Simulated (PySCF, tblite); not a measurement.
# C4H4BrN2S radical: geometry, infrared bands and EPR parameters

What infrared bands and EPR parameters should C4H4BrN2S radical (`CSc1[c][nH]nc1Br`) show?

Computed with tblite 0.8.0 and PySCF 2.14.0, with density-fitted response routines of our own, on a single molecule in the gas phase. Atoms are numbered from 0 throughout.

## (1) The starting structure

12 atoms, charge 0, multiplicity 2; geometry from: force field or distance geometry start.

Bonds of the start (Å): C0–S1 1.80, S1–C2 1.76, C2–C3 1.36, C3–N4 1.37, N4–N5 1.34, N5–C6 1.34, C6–Br7 1.89, C6–C2 1.41, C0–H8 1.10, C0–H9 1.09, C0–H10 1.09, N4–H11 1.01.

## (2) Geometry optimisation with GFN2-xTB

The job: settings as JSON, then the geometry in Å.

```
{"job": {"kind": "relax", "xc": "GFN2-xTB", "basis": "xTB"}, "charge": 0, "multiplicity": 2}
C     -2.340000    -0.243200    -0.254700
S     -1.265800     1.168600     0.055700
C      0.317200     0.405400     0.184200
C      0.611300    -0.918800     0.047000
N      1.962400    -1.025100     0.231100
N      2.562200     0.154400     0.447800
C      1.554600     1.030300     0.419900
Br     1.832200     2.877400     0.693300
H     -3.372500     0.115000    -0.345300
H     -2.078800    -0.740500    -1.183100
H     -2.311900    -0.959400     0.569000
H      2.530200    -1.864800     0.197300
```

Command:

```sh
> OMP_NUM_THREADS=1 python probes_run.py task.json out
```

The driver reads the jobs from task.json and runs them one after another.

**Question.** This job is followed by: GFN2-xTB harmonic vibrations, gas phase; UKS B3LYP, def2-TZVP-core on Br, pcH-1 on C H N S, non-relativistic, mean-field spin-orbit, GIAO. What will the session give for the following? strongest single infrared mode (GFN2-xTB); zero-point energy (GFN2-xTB); g(iso) (B3LYP); ⟨S²⟩; largest a(iso) (averaged by class); potential on the surface of density 0.002 e/bohr³, 1st and 99th percentile.

The runs gave:

| quantity | value |
| --- | --- |
| strongest single infrared mode (GFN2-xTB) | 813 cm⁻¹, 211 km/mol |
| zero-point energy (GFN2-xTB) | 46.7 kcal/mol |
| g(iso) (B3LYP) | 2.00873 |
| ⟨S²⟩ | 0.757 (exact 0.75) |
| largest a(iso) (averaged by class) | 13C on C3, 367.5 MHz |
| potential on the surface of density 0.002 e/bohr³, 1st and 99th percentile | -1.43 V and 2.36 V |

**Reading.** Over 85 steps the energy fell by 0.138 eV; of the close pairs, C2–C3 changed most, 1.363 to 1.402 Å. No mode is imaginary among the 30: a minimum at this level. The strongest single mode, at 813 cm⁻¹, moves mainly C3, N5 and N4. Unscaled tight-binding wavenumbers are off by several per cent, some by more. Its intensities can rank the bands wrongly. Most of the unpaired spin sits on C3 (0.72 e). The isotropic g lies 6.4 ppt above the free-electron value. The hyperfine terms hold no scalar relativity, which the heavier nuclei need. These values are for one conformer; the search (at its own cheap level) found 2 more, at 1.44, 1.96 kcal/mol, and measured spectra average over such forms.

Wall times with 12 atoms in the input: PySCF, 4.9 min, on one thread of Arm Neoverse V2. The hosts were shared, so the times are rough.
